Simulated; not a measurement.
# Os (hcp): from the first guess to the electronic structure, part 2 of 3

Aim: bring Os (hcp) to zero pressure, then compute its bands, density of states and charges. Whether the element takes this structure at low temperature is a separate question.

unnamed code; DFT HSE06, scalar-relativistic, plane waves, PAW (the target; the first runs use scalar-relativistic PBE).

## Step 4: Volume 12.882 Å³/atom, shape and atoms relaxed

input.yaml

```yaml
crystal:
  lattice:
    - [2.6561034952, 0.0, 0.0]
    - [-1.3280517476, 2.300253102, 0.0]
    - [0.0, 0.0, 4.2168378474]
  atoms:
    - { symbol: Os, position: [0.3333333333, 0.6666666667, 0.75] }
    - { symbol: Os, position: [0.6666666667, 0.3333333333, 0.25] }
basis:
  ecutwfc: 420
  ecutrho_ratio: 4
kpoints:
  mp_grid: { grid: [8, 8, 6] }
hamiltonian:
  xc: hse06
scf:
  occupations: { method: gaussian, width: 0.05 }
output:
  forces: true
  stress: true
  eigenvalues: true
relax:
  f_tol: 0.04
  max_steps: 40
  cell: { stress_tol: 0.4, fix: [volume] }
```

Log:

```text
Warning: RAYON_NUM_THREADS=4 ignored (pool sized by the plan → 4); use --threads N
Engine: dft, x86_64-unknown-linux-gnu
Pseudopotentials: kind: paw
Pseudopotential: Os, paw, valence charge 16, recommended cutoff 420 eV (normal), Os.paw
Functional definition: HSE06
  parameter a = 0.25
  parameter omega = 0.11/bohr
  exchange = pbe_x - a*pbe_x_sr(omega) + a*exact_x_sr(omega)
  correlation = pbe_c
Crystal: 2 atoms, lattice volume = 25.764 Å³
Basis set: ecut = 420 eV, 537 PW (Γ), exchange–correlation on 36×36×60 points (8 copies of the dense FFT grid, shifted against one another)
Bands: 20, of which v1, the nominal top of the filled ones, is band 16 counted from 1 (15 counted from 0)
Symmetry: 24 space group operations
Space group: P63/mmc (ITA 194), of the structure as read, at distance tolerance 3.0e-5 Å
k-points: 40 of 384
Non-local potential: Os, projectors of the file, l = 0: 3, l = 1: 2, l = 2: 2, l = 3: 1
PAW form: soft (Blöchl's): semilocal exchange-correlation on the pseudo side does not see the compensation charge
PAW frozen core: Os, regenerated for the run's functional, and the local potential with it (the file was generated under x = pbe(κ = 0.804, μ = 0.2195149727645171), c = pbe(β = 0.06672455060314922))
PAW one-centre angular grid: Os, 590 points (default); XC on 64 Gauss nodes
Initial density: superposition of atomic densities (neutral atoms: chi_scale 0, normalization atom), corrected by the library's trained network
Initial wavefunctions: pseudopotential atomic-orbital guess
Functional: x = pbe(κ = 0.804, μ = 0.2195149727645171), c = pbe(β = 0.06672455060314922), warm-up for x = pbe(κ = 0.804, μ = 0.2195149727645171) + 0.25 (exact − pbe) at short range (hse, ω = 0.20786987370883472 Å⁻¹), c = pbe(β = 0.06672455060314922); HSE06 as pw.x's `hse` composes it (authors' and Libxc's form: `xc: wpbeh`)
SCF iter   1: F=—  HF=-22768.689987 eV  |F-HF|=—  |Δ(HF+E_count)|=         —  Δρ=1.28e-2  dr2=2.37e-2  ethr=1.77e-3  ⟨swp⟩=5.1  Hψ=2953  notcnv=0
preconditioner: auto → none  [metal: Δε(μ)=0.045 eV  Ē_g=7.685 eV  σ=0.050 eV  W_gap=0.48  n_scr=8 (ndim 8)  ℏωp=29.3 eV  f_vac=0.000  D(μ)=2.20/eV (n_scr^D=22)  sad-step TF]
SCF iter   2: F=—  HF=-22768.687072 eV  |F-HF|=—  |Δ(HF+E_count)|=   2.92e-3  Δρ=7.18e-3  dr2=7.23e-3  ethr=7.42e-5  ⟨swp⟩=2.0  Hψ=1514  notcnv=0
iter 3 solved again at ethr=7.69e-8 eV; its pass at ethr=2.26e-5 eV (dr2=2.46e-5 eV) is discarded
SCF iter   3: F=—  HF=-22768.686416 eV  |F-HF|=—  |Δ(HF+E_count)|=   6.57e-4  Δρ=4.97e-4  dr2=2.52e-5  ethr=7.69e-8  ⟨swp⟩=3.0  Hψ=3712  notcnv=0
SCF iter   4: F=—  HF=-22768.686420 eV  |F-HF|=—  |Δ(HF+E_count)|=   4.32e-6  Δρ=1.73e-4  dr2=5.11e-6  ethr=7.69e-8  ⟨swp⟩=3.0  Hψ=2020  notcnv=0
SCF iter   5: F=—  HF=-22768.686418 eV  |F-HF|=—  |Δ(HF+E_count)|=   2.22e-6  Δρ=3.69e-5  dr2=1.93e-7  ethr=1.60e-8  ⟨swp⟩=3.0  Hψ=1810  notcnv=0
SCF iter   6: F=—  HF=-22768.686418 eV  |F-HF|=—  |Δ(HF+E_count)|=   7.98e-8  Δρ=3.98e-6  dr2=1.54e-9  ethr=6.03e-10  ⟨swp⟩=3.0  Hψ=2079  notcnv=0
SCF iter   7: F=-22768.686418 eV  HF=-22768.686418 eV  |F-HF|=1.09e-11  |Δ(HF+E_count)|=  8.00e-11  Δρ=2.93e-7  dr2=5.17e-12  ethr=4.80e-12  ⟨swp⟩=3.0  Hψ=2059  notcnv=0
SCF 1 converged in 7 iterations: F = -22768.686418 eV  dr2 = 5.17e-12
Initial density: handed on by an earlier stage of this run
Initial wavefunctions: those handed on with the density
Functional: x = pbe(κ = 0.804, μ = 0.2195149727645171) + 0.25 (exact − pbe) at short range (hse, ω = 0.20786987370883472 Å⁻¹), c = pbe(β = 0.06672455060314922); HSE06 as pw.x's `hse` composes it (authors' and Libxc's form: `xc: wpbeh`)
Exchange kernel: α = 0.2500, screened, ω = 0.2079 Å⁻¹, Wigner–Seitz truncation, v(0) = 1046.1428 eV·Å³, q-mesh 8×8×6, nearest image of the exchange supercell L = 21.25 Å, pair-density grid 12×12×20, without the augmentation charges, whose exchange is taken in its separable form by FFT convolution over the k-point mesh (sized by the pseudopotential files, 16×16×30 at the most), smooth part of the exact exchange by density-matrix convolution
Frozen-core exchange: fock
iter 1 solved again at ethr=3.48e-5 eV; its pass at ethr=1.00e-1 eV (dr2=1.11e-2 eV) is discarded
SCF iter   1: F=—  HF=-22771.577134 eV  |F-HF|=—  |Δ(HF+E_count)|=         —  Δρ=7.31e-3  dr2=1.31e-2  ethr=3.48e-5  ⟨swp⟩=3.5  Hψ=3218  notcnv=0
preconditioner: auto → none  [metal: Δε(μ)=0.037 eV  Ē_g=8.774 eV  σ=0.050 eV  W_gap=0.40  n_scr=8 (ndim 8)  ℏωp=29.3 eV  f_vac=0.000  D(μ)=2.21/eV (n_scr^D=22)]
SCF iter   2: F=—  HF=-22771.571443 eV  |F-HF|=—  |Δ(HF+E_count)|=   5.69e-3  Δρ=1.33e-3  dr2=4.04e-4  ethr=3.48e-5  ⟨swp⟩=3.0  Hψ=2048  notcnv=0
SCF iter   3: F=—  HF=-22771.573677 eV  |F-HF|=—  |Δ(HF+E_count)|=   2.23e-3  Δρ=9.03e-4  dr2=1.26e-4  ethr=5.53e-7  ⟨swp⟩=3.8  Hψ=2120  notcnv=0
SCF iter   4: F=—  HF=-22771.573632 eV  |F-HF|=—  |Δ(HF+E_count)|=   4.56e-5  Δρ=2.73e-4  dr2=9.45e-6  ethr=3.79e-7  ⟨swp⟩=3.0  Hψ=1760  notcnv=0
SCF iter   5: F=-22771.573675 eV  HF=-22771.573675 eV  |F-HF|=4.60e-7  |Δ(HF+E_count)|=   4.35e-5  Δρ=8.71e-5  dr2=1.06e-6  ethr=1.18e-8  ⟨swp⟩=3.8  Hψ=1957  notcnv=0
SCF 2 stopped early in 5 iterations: F = -22771.573675 eV  dr2 = 1.06e-6
hybrid outer 1: dexx = +2.581e-3 eV, tail = 8.87e-6 eV
Exchange kernel: α = 0.2500, screened, ω = 0.2079 Å⁻¹, Wigner–Seitz truncation, v(0) = 1046.1428 eV·Å³, q-mesh 8×8×6, nearest image of the exchange supercell L = 21.25 Å, pair-density grid 12×12×20, without the augmentation charges, whose exchange is taken in its separable form by FFT convolution over the k-point mesh (sized by the pseudopotential files, 16×16×30 at the most), smooth part of the exact exchange by density-matrix convolution
Frozen-core exchange: fock
SCF iter   1: F=—  HF=-22771.573711 eV  |F-HF|=—  |Δ(HF+E_count)|=         —  Δρ=4.66e-5  dr2=2.45e-7  ethr=1.39e-7  ⟨swp⟩=4.1  Hψ=1932  notcnv=0
preconditioner: auto → none  [metal: Δε(μ)=0.029 eV  Ē_g=8.752 eV  σ=0.050 eV  W_gap=0.32  n_scr=8 (ndim 8)  ℏωp=29.3 eV  f_vac=0.000  D(μ)=2.43/eV (n_scr^D=34)]
SCF iter   2: F=—  HF=-22771.573711 eV  |F-HF|=—  |Δ(HF+E_count)|=   5.97e-8  Δρ=1.67e-5  dr2=9.67e-8  ethr=4.92e-10  ⟨swp⟩=3.0  Hψ=1913  notcnv=0
SCF iter   3: F=—  HF=-22771.573711 eV  |F-HF|=—  |Δ(HF+E_count)|=   2.90e-7  Δρ=4.93e-6  dr2=1.90e-8  ethr=3.40e-11  ⟨swp⟩=3.2  Hψ=1985  notcnv=0
SCF iter   4: F=—  HF=-22771.573711 eV  |F-HF|=—  |Δ(HF+E_count)|=   5.26e-8  Δρ=2.74e-6  dr2=3.85e-9  ethr=6.11e-12  ⟨swp⟩=3.0  Hψ=1745  notcnv=0
SCF iter   5: F=-22771.573711 eV  HF=-22771.573711 eV  |F-HF|=2.91e-11  |Δ(HF+E_count)|=   1.32e-8  Δρ=4.51e-7  dr2=3.58e-11  ethr=1.30e-12  ⟨swp⟩=3.2  Hψ=1890  notcnv=0
SCF 3 converged in 5 iterations: F = -22771.573711 eV  dr2 = 3.58e-11
  Residual-converged pass: ⟨swp⟩=2.0  Hψ=1340  notcnv=0  max |occ|·‖R‖ = 7.3e-7 eV (tolerance 7.5e-7 eV)  dr2=3.57e-11  dr2_onsite=1.59e-12  max |Δocc| = 5.8e-13
hybrid outer 2: dexx = +7.013e-7 eV, tail = 3.59e-9 eV, Δε = 1.39e-3 eV (about 3.40e-5 eV left of the loop's levels)
relax step   1: F+E_penalty+E_count = -22771.57371092 eV  Δ(F+E_penalty+E_count) = +0.000e0 eV  max|allowed force component| = 1.527e-16 eV/Å  Δτ_max = 0.0000 Å  P = +36.447 GPa  Ω = 25.764 Å³  fix = [volume]  reactions: volume +36.447 GPa  (17 SCF iters, accepted)
Exchange kernel: α = 0.2500, screened, ω = 0.2079 Å⁻¹, Wigner–Seitz truncation, v(0) = 1046.1370 eV·Å³, q-mesh 8×8×6, nearest image of the exchange supercell L = 21.23 Å, pair-density grid 12×12×20, without the augmentation charges, whose exchange is taken in its separable form by FFT convolution over the k-point mesh (sized by the pseudopotential files, 16×16×30 at the most), smooth part of the exact exchange by density-matrix convolution
Frozen-core exchange: fock
iter 1 solved again at ethr=3.65e-7 eV; its pass at ethr=1.00e-1 eV (dr2=1.17e-4 eV) is discarded
SCF iter   1: F=—  HF=-22771.573352 eV  |F-HF|=—  |Δ(HF+E_count)|=         —  Δρ=1.19e-4  dr2=1.38e-6  ethr=3.65e-7  ⟨swp⟩=4.2  Hψ=3938  notcnv=0
preconditioner: auto → none  [metal: Δε(μ)=0.027 eV  Ē_g=8.751 eV  σ=0.050 eV  W_gap=0.29  n_scr=8 (ndim 8)  ℏωp=29.3 eV  f_vac=0.000  D(μ)=2.37/eV (n_scr^D=34)]
SCF iter   2: F=—  HF=-22771.573351 eV  |F-HF|=—  |Δ(HF+E_count)|=   1.81e-7  Δρ=5.69e-5  dr2=3.83e-7  ethr=3.93e-9  ⟨swp⟩=2.1  Hψ=1458  notcnv=0
iter 3 solved again at ethr=2.28e-12 eV; its pass at ethr=8.05e-10 eV (dr2=7.29e-10 eV) is discarded
SCF iter   3: F=—  HF=-22771.573351 eV  |F-HF|=—  |Δ(HF+E_count)|=   2.56e-8  Δρ=3.25e-6  dr2=2.34e-5  ethr=2.28e-12  ⟨swp⟩=3.5  Hψ=3233  notcnv=0
SCF iter   4: F=—  HF=-22771.573666 eV  |F-HF|=—  |Δ(HF+E_count)|=   3.15e-4  Δρ=2.20e-4  dr2=9.72e-6  ethr=2.20e-12  ⟨swp⟩=6.2  Hψ=3557  notcnv=0
SCF iter   5: F=—  HF=-22771.573662 eV  |F-HF|=—  |Δ(HF+E_count)|=   4.34e-6  Δρ=7.32e-5  dr2=1.09e-6  ethr=2.20e-12  ⟨swp⟩=5.1  Hψ=3060  notcnv=0
SCF iter   6: F=—  HF=-22771.573661 eV  |F-HF|=—  |Δ(HF+E_count)|=   4.60e-7  Δρ=5.32e-6  dr2=6.17e-7  ethr=2.20e-12  ⟨swp⟩=4.9  Hψ=2828  notcnv=0
SCF iter   7: F=-22771.573664 eV  HF=-22771.573664 eV  |F-HF|=7.82e-8  |Δ(HF+E_count)|=   3.25e-6  Δρ=2.41e-5  dr2=1.34e-7  ethr=2.20e-12  ⟨swp⟩=5.0  Hψ=2848  notcnv=0
SCF 4 stopped early in 7 iterations: F = -22771.573664 eV  dr2 = 1.34e-7
hybrid outer 1: dexx = +3.356e-4 eV, tail = 1.89e-6 eV
Exchange kernel: α = 0.2500, screened, ω = 0.2079 Å⁻¹, Wigner–Seitz truncation, v(0) = 1046.1370 eV·Å³, q-mesh 8×8×6, nearest image of the exchange supercell L = 21.23 Å, pair-density grid 12×12×20, without the augmentation charges, whose exchange is taken in its separable form by FFT convolution over the k-point mesh (sized by the pseudopotential files, 16×16×30 at the most), smooth part of the exact exchange by density-matrix convolution
Frozen-core exchange: fock
SCF iter   1: F=—  HF=-22771.573659 eV  |F-HF|=—  |Δ(HF+E_count)|=         —  Δρ=1.28e-5  dr2=2.62e-8  ethr=2.95e-8  ⟨swp⟩=3.5  Hψ=2081  notcnv=0
Mixer restart at iter 1: flushing history
preconditioner: auto → none  [metal: Δε(μ)=0.027 eV  Ē_g=8.751 eV  σ=0.050 eV  W_gap=0.29  n_scr=8 (ndim 8)  ℏωp=29.3 eV  f_vac=0.000  D(μ)=2.28/eV (n_scr^D=22)]
SCF iter   2: F=—  HF=-22771.573659 eV  |F-HF|=—  |Δ(HF+E_count)|=   6.70e-8  Δρ=7.55e-6  dr2=4.64e-9  ethr=2.06e-11  ⟨swp⟩=3.2  Hψ=2090  notcnv=0
SCF iter   3: F=-22771.573659 eV  HF=-22771.573659 eV  |F-HF|=2.62e-10  |Δ(HF+E_count)|=   6.10e-9  Δρ=3.97e-6  dr2=1.01e-9  ethr=8.46e-12  ⟨swp⟩=2.2  Hψ=1462  notcnv=0
SCF 5 converged in 3 iterations: F = -22771.573659 eV  dr2 = 1.01e-9
  Residual-converged pass: ⟨swp⟩=3.0  Hψ=1660  notcnv=0  max |occ|·‖R‖ = 7.5e-7 eV (tolerance 7.5e-7 eV)  dr2=1.01e-9  dr2_onsite=9.47e-11  max |Δocc| = 2.6e-12
hybrid outer 2: dexx = +9.975e-8 eV, tail = 2.92e-9 eV, Δε = 6.16e-4 eV (about 2.40e-5 eV left of the loop's levels)
relax step   2: F+E_penalty+E_count = -22771.57365867 eV  Δ(F+E_penalty+E_count) = +5.225e-5 eV  max|allowed force component| = 1.758e-16 eV/Å  Δτ_max = 0.0000 Å  P = +36.403 GPa  Ω = 25.764 Å³  energy of the carried Pulay correction = -1.480e-6 eV  fix = [volume]  (10 SCF iters, rejected (line search))
Exchange kernel: α = 0.2500, screened, ω = 0.2079 Å⁻¹, Wigner–Seitz truncation, v(0) = 1046.1406 eV·Å³, q-mesh 8×8×6, nearest image of the exchange supercell L = 21.24 Å, pair-density grid 12×12×20, without the augmentation charges, whose exchange is taken in its separable form by FFT convolution over the k-point mesh (sized by the pseudopotential files, 16×16×30 at the most), smooth part of the exact exchange by density-matrix convolution
Frozen-core exchange: fock
iter 1 solved again at ethr=3.10e-7 eV; its pass at ethr=1.00e-1 eV (dr2=9.92e-5 eV) is discarded
SCF iter   1: F=—  HF=-22771.573698 eV  |F-HF|=—  |Δ(HF+E_count)|=         —  Δρ=4.46e-5  dr2=1.95e-7  ethr=3.10e-7  ⟨swp⟩=4.2  Hψ=3515  notcnv=0
preconditioner: auto → none  [metal: Δε(μ)=0.028 eV  Ē_g=8.751 eV  σ=0.050 eV  W_gap=0.31  n_scr=8 (ndim 8)  ℏωp=29.3 eV  f_vac=0.000  D(μ)=2.42/eV (n_scr^D=34)]
SCF iter   2: F=—  HF=-22771.573698 eV  |F-HF|=—  |Δ(HF+E_count)|=   6.42e-9  Δρ=2.14e-5  dr2=5.45e-8  ethr=5.55e-10  ⟨swp⟩=3.0  Hψ=1625  notcnv=0
iter 3 solved again at ethr=1.00e-12 eV; its pass at ethr=1.15e-10 eV (dr2=1.44e-10 eV) is discarded
SCF iter   3: F=—  HF=-22771.573698 eV  |F-HF|=—  |Δ(HF+E_count)|=   3.94e-9  Δρ=1.27e-6  dr2=3.32e-6  ethr=1.00e-12  ⟨swp⟩=3.0  Hψ=3024  notcnv=0
SCF iter   4: F=—  HF=-22771.573742 eV  |F-HF|=—  |Δ(HF+E_count)|=   4.40e-5  Δρ=8.27e-5  dr2=1.37e-6  ethr=1.11e-12 (applied; sched 1.00e-12)  ⟨swp⟩=5.7  Hψ=3364  notcnv=0
SCF iter   5: F=—  HF=-22771.573741 eV  |F-HF|=—  |Δ(HF+E_count)|=   6.68e-7  Δρ=9.36e-6  dr2=1.16e-7  ethr=1.11e-12 (applied; sched 1.00e-12)  ⟨swp⟩=5.1  Hψ=3021  notcnv=0
SCF iter   6: F=-22771.573741 eV  HF=-22771.573741 eV  |F-HF|=1.15e-8  |Δ(HF+E_count)|=   4.87e-7  Δρ=9.87e-6  dr2=2.29e-8  ethr=1.06e-12 (applied; sched 1.00e-12)  ⟨swp⟩=4.6  Hψ=2727  notcnv=0
SCF 6 stopped early in 6 iterations: F = -22771.573741 eV  dr2 = 2.29e-8
hybrid outer 1: dexx = +4.707e-5 eV, tail = 2.76e-7 eV
Exchange kernel: α = 0.2500, screened, ω = 0.2079 Å⁻¹, Wigner–Seitz truncation, v(0) = 1046.1406 eV·Å³, q-mesh 8×8×6, nearest image of the exchange supercell L = 21.24 Å, pair-density grid 12×12×20, without the augmentation charges, whose exchange is taken in its separable form by FFT convolution over the k-point mesh (sized by the pseudopotential files, 16×16×30 at the most), smooth part of the exact exchange by density-matrix convolution
Frozen-core exchange: fock
SCF iter   1: F=—  HF=-22771.573741 eV  |F-HF|=—  |Δ(HF+E_count)|=         —  Δρ=5.05e-6  dr2=4.78e-9  ethr=4.31e-9  ⟨swp⟩=3.5  Hψ=2056  notcnv=0
Mixer restart at iter 1: flushing history
preconditioner: auto → none  [metal: Δε(μ)=0.028 eV  Ē_g=8.751 eV  σ=0.050 eV  W_gap=0.31  n_scr=8 (ndim 8)  ℏωp=29.3 eV  f_vac=0.000  D(μ)=2.39/eV (n_scr^D=34)]
SCF iter   2: F=-22771.573741 eV  HF=-22771.573741 eV  |F-HF|=1.27e-10  |Δ(HF+E_count)|=   1.21e-8  Δρ=2.94e-6  dr2=8.61e-10  ethr=3.49e-12  ⟨swp⟩=3.2  Hψ=2082  notcnv=0
SCF 7 converged in 2 iterations: F = -22771.573741 eV  dr2 = 8.61e-10
  Residual-converged pass: ⟨swp⟩=2.2  Hψ=1167  notcnv=0  max |occ|·‖R‖ = 7.5e-7 eV (tolerance 7.5e-7 eV)  dr2=8.61e-10  dr2_onsite=4.98e-11  max |Δocc| = 8.4e-13
hybrid outer 2: dexx = +1.613e-8 eV, tail = 1.92e-9 eV, Δε = 2.25e-4 eV (about 1.88e-5 eV left of the loop's levels)
relax step   3: F+E_penalty+E_count = -22771.57374061 eV  Δ(F+E_penalty+E_count) = -2.968e-5 eV  max|allowed force component| = 1.434e-16 eV/Å  Δτ_max = 0.0000 Å  P = +36.429 GPa  Ω = 25.764 Å³  energy of the carried Pulay correction = -5.521e-7 eV  fix = [volume]  reactions: volume +36.429 GPa  (8 SCF iters, accepted)
Exchange kernel: α = 0.2500, screened, ω = 0.2079 Å⁻¹, Wigner–Seitz truncation, v(0) = 1046.1406 eV·Å³, q-mesh 8×8×6, nearest image of the exchange supercell L = 21.24 Å, pair-density grid 12×12×20, without the augmentation charges, whose exchange is taken in its separable form by FFT convolution over the k-point mesh (sized by the pseudopotential files, 16×16×30 at the most), smooth part of the exact exchange by density-matrix convolution
Frozen-core exchange: fock
iter 1 solved again at ethr=1.71e-12 eV; its pass at ethr=1.00e-1 eV (dr2=5.47e-10 eV) is discarded
SCF iter   1: F=—  HF=-22771.573746 eV  |F-HF|=—  |Δ(HF+E_count)|=         —  Δρ=4.54e-6  dr2=9.50e-10  ethr=1.71e-12  ⟨swp⟩=10.9  Hψ=4317  notcnv=0  reapply=3
preconditioner: auto → none  [metal: Δε(μ)=0.028 eV  Ē_g=10.132 eV  σ=0.050 eV  W_gap=0.31  n_scr=8 (ndim 8)  ℏωp=29.3 eV  f_vac=0.000  D(μ)=2.38/eV (n_scr^D=34)]
SCF iter   2: F=-22771.573746 eV  HF=-22771.573746 eV  |F-HF|=1.82e-11  |Δ(HF+E_count)|=  1.82e-10  Δρ=2.11e-6  dr2=2.51e-10  ethr=1.71e-12  ⟨swp⟩=2.0  Hψ=1450  notcnv=0
SCF 8 converged in 2 iterations: F = -22771.573746 eV  dr2 = 2.51e-10
hybrid outer 1: dexx = +6.000e-9 eV, tail = 5.81e-9 eV
Exchange kernel: α = 0.2500, screened, ω = 0.2079 Å⁻¹, Wigner–Seitz truncation, v(0) = 1046.1406 eV·Å³, q-mesh 8×8×6, nearest image of the exchange supercell L = 21.24 Å, pair-density grid 12×12×20, without the augmentation charges, whose exchange is taken in its separable form by FFT convolution over the k-point mesh (sized by the pseudopotential files, 16×16×30 at the most), smooth part of the exact exchange by density-matrix convolution
Frozen-core exchange: fock
SCF iter   1: F=—  HF=-22771.573746 eV  |F-HF|=—  |Δ(HF+E_count)|=         —  Δρ=2.18e-6  dr2=1.99e-10  ethr=4.00e-11  ⟨swp⟩=8.9  Hψ=2323  notcnv=0
preconditioner: auto → none  [metal: Δε(μ)=0.028 eV  Ē_g=8.755 eV  σ=0.050 eV  W_gap=0.31  n_scr=8 (ndim 8)  ℏωp=29.3 eV  f_vac=0.000  D(μ)=2.38/eV (n_scr^D=34)]
SCF iter   2: F=-22771.573746 eV  HF=-22771.573746 eV  |F-HF|=7.28e-12  |Δ(HF+E_count)|=  1.09e-11  Δρ=1.05e-6  dr2=5.98e-11  ethr=1.00e-12  ⟨swp⟩=2.0  Hψ=1450  notcnv=0
SCF 9 converged in 2 iterations: F = -22771.573746 eV  dr2 = 5.98e-11
  Residual-converged pass: ⟨swp⟩=2.0  Hψ=1011  notcnv=0  max |occ|·‖R‖ = 7.5e-7 eV (tolerance 7.5e-7 eV)  dr2=5.97e-11  dr2_onsite=3.26e-12  max |Δocc| = 5.7e-13
hybrid outer 2: dexx = +4.522e-11 eV, tail = 1.26e-10 eV, Δε = 1.19e-5 eV (about 1.48e-5 eV left of the loop's levels)
relax step   4: F+E_penalty+E_count = -22771.57374641 eV  Δ(F+E_penalty+E_count) = -5.799e-6 eV  max|allowed force component| = 1.434e-16 eV/Å  Δτ_max = 0.0000 Å  P = +36.428 GPa  Ω = 25.764 Å³  fix = [volume]  reactions: volume +36.428 GPa  stress off target by 9.09e-3 GPa on what of the cell is left free  SCF on the basis re-selected at this cell (its energy is not comparable with the rows above)  (4 SCF iters)
basis re-selected at this cell: Δ(F+E_penalty+E_count) = -5.799e-6 eV, ΔP = -0.001 GPa vs the last step (what re-selecting the basis moved, of the pressure what is left beyond the Pulay correction that the steps carried, after the strain that the cell walked since its last selection, with what the two solves' SCF thresholds leave and, on support functions, any second-order correction that the steps lacked; it is no measure of the basis error at this ecutwfc). This SCF's stress stands 9.09e-3 GPa from its target on what of the cell is left free (relax.cell.stress_tol is 4.00e-1 GPa) and its largest allowed force component is 1.43e-16 eV/Å (relax.f_tol is 4.00e-2 eV/Å): within both
hybrid SCF converged: 2 outer / 4 inner (+0 warm-up), last move |dexx| = 4.52e-11 eV, tail = 1.26e-10 eV
Stability not checked: this state was not tested for a lower state beside it, because the functional holds exact exchange (a hybrid, or Hartree-Fock), whose exchange loop this test does not read (fock_operator; see scf.lower_state_search)
Free energy (F): -22771.573746 eV
Frozen-core exchange: fock
Harris-Foulkes:  -22771.573746 eV  (|F-HF|=7.28e-12)
Internal energy: -22771.570767 eV  (E = F + TS)
E sigma→0 (E₀):  -22771.572257 eV
Entropy (-TS):   -0.002979 eV (-1.490 meV/atom)
Fermi energy:    28.396428 eV
--- Per-component energies (eV) ---
  E_band       = -124.278500
  E_kinetic    = 1130.731854
  E_local      = -1394.438950  (includes V_loc(G=0)·N_el)
  E_nonlocal   = 0.364615
  E_hartree    = 600.794742
  E_xc         = -427.290915
  E_vxc        = -453.225574  (∫ρ·V_xc dr)
  E_exx        = -102.898655  (= α·E_x^exact, valence–valence)
  E_paw        = -18032.855771  (= ΣΔE_a)
  E_vpaw       = -403.502513  (= ΣTr[D̂ρ^β])
  E_aug_tail   = -0.000104  (compensation charges beyond the density's cutoff)
  E_ewald      = -4541.213615
  E_core_change = -4.763969  (= ΣΔE_core)
  E_smearing   = -0.002979  (= −TS)
  E_closure    = 0.000000  (closes the sum)
  Σ components = -22771.573746   (vs F -22771.573746, Δ=0.00e0)
--- Forces (eV/Å), atoms counted from 1 ---
  atom   1  Os     0.00000000     0.00000000     0.00000000
  atom   2  Os    -0.00000000    -0.00000000     0.00000000
  max |Σ_I F_I| component: 2.78e-17 eV/Å
--- Stress (GPa, compression-positive) ---
       36.423950      -0.000000       0.000000
       -0.000000      36.423950       0.000000
        0.000000       0.000000      36.437592
  P = ⅓ Tr σ = 36.4285 GPa (364.285 kbar)
--- Band table (eV; the first three rows and the last of 40) ---
  k-point 0: bands = ["-62.6240", "-62.4266", "-21.6142", "-20.1460", "-20.1460", "-19.8860", "-19.8860", "-19.8328", "15.4579", "18.7217", "24.3848", "24.3848", "24.6037", "25.3913", "25.3913", "26.3031", "26.3031", "28.1785", "30.7130", "30.7130"]
  k-point 1: bands = ["-62.6109", "-62.4400", "-21.5033", "-20.1289", "-20.1289", "-19.9617", "-19.9038", "-19.9038", "15.8754", "18.8001", "24.1507", "24.1507", "24.3775", "25.1260", "25.1260", "26.9593", "26.9593", "27.0497", "30.7619", "30.7619"]
  k-point 2: bands = ["-62.5751", "-62.4765", "-21.1949", "-20.3062", "-20.0821", "-20.0821", "-19.9521", "-19.9521", "16.9857", "18.8415", "23.9045", "23.9619", "23.9619", "24.5756", "24.5756", "25.0168", "28.2998", "28.2998", "30.5490", "30.5490"]
  k-point 39: bands = ["-62.4103", "-62.4103", "-21.2894", "-21.2894", "-20.7627", "-20.7627", "-20.1470", "-20.1470", "20.5806", "20.5806", "22.3424", "22.3424", "24.0778", "24.0778", "26.7811", "26.7811", "30.8682", "30.8682", "37.3281", "37.3281"]
--- Relaxed structure (3 steps of the walk, 2 accepted, 1 SCFs on fresh bases) ---
  F+E_penalty+E_count = -22771.57374641 eV   max|allowed force component| = 1.434e-16 eV/Å   (the final SCF, on the basis selected at the relaxed cell)
  cell:  # Å, volume = 25.7637 Å³
    - [2.65541823158906, 0.0, 0.0]
    - [-1.32770911579453, 2.2996596462284757, 0.0]
    - [0.0, 0.0, 4.2190145429845565]
  atoms:
    - { symbol: Os, position: [0.33333333333333337, 0.6666666666666667, 0.75] }
    - { symbol: Os, position: [0.6666666666666667, 0.33333333333333337, 0.25] }
```

It took 27 s on 4 threads of an x86-64 CPU, shared host; peak memory 1.4 GiB.

Step by step:

```csv
step,energy from step 1 (meV/atom),largest force component (eV/Å),pressure (GPa),volume (Å³/atom)
1,0.0,0.000,36.45,12.882
2,0.0,0.000,36.40,12.882
3,0.0,0.000,36.43,12.882
4,0.0,0.000,36.43,12.882
```

Step 1 is the start. Step 2 was tried and not accepted. Step 4 repeats the geometry before it on a plane-wave basis chosen anew for the final cell, which leaves the energy as it was. The run keeps the 24 symmetry operations that it found, so it can't reach a distortion that breaks them.

Result: volume 12.882 Å³/atom, pressure 36.43 GPa, no gap.

(Part 2 of 3 ends here.)
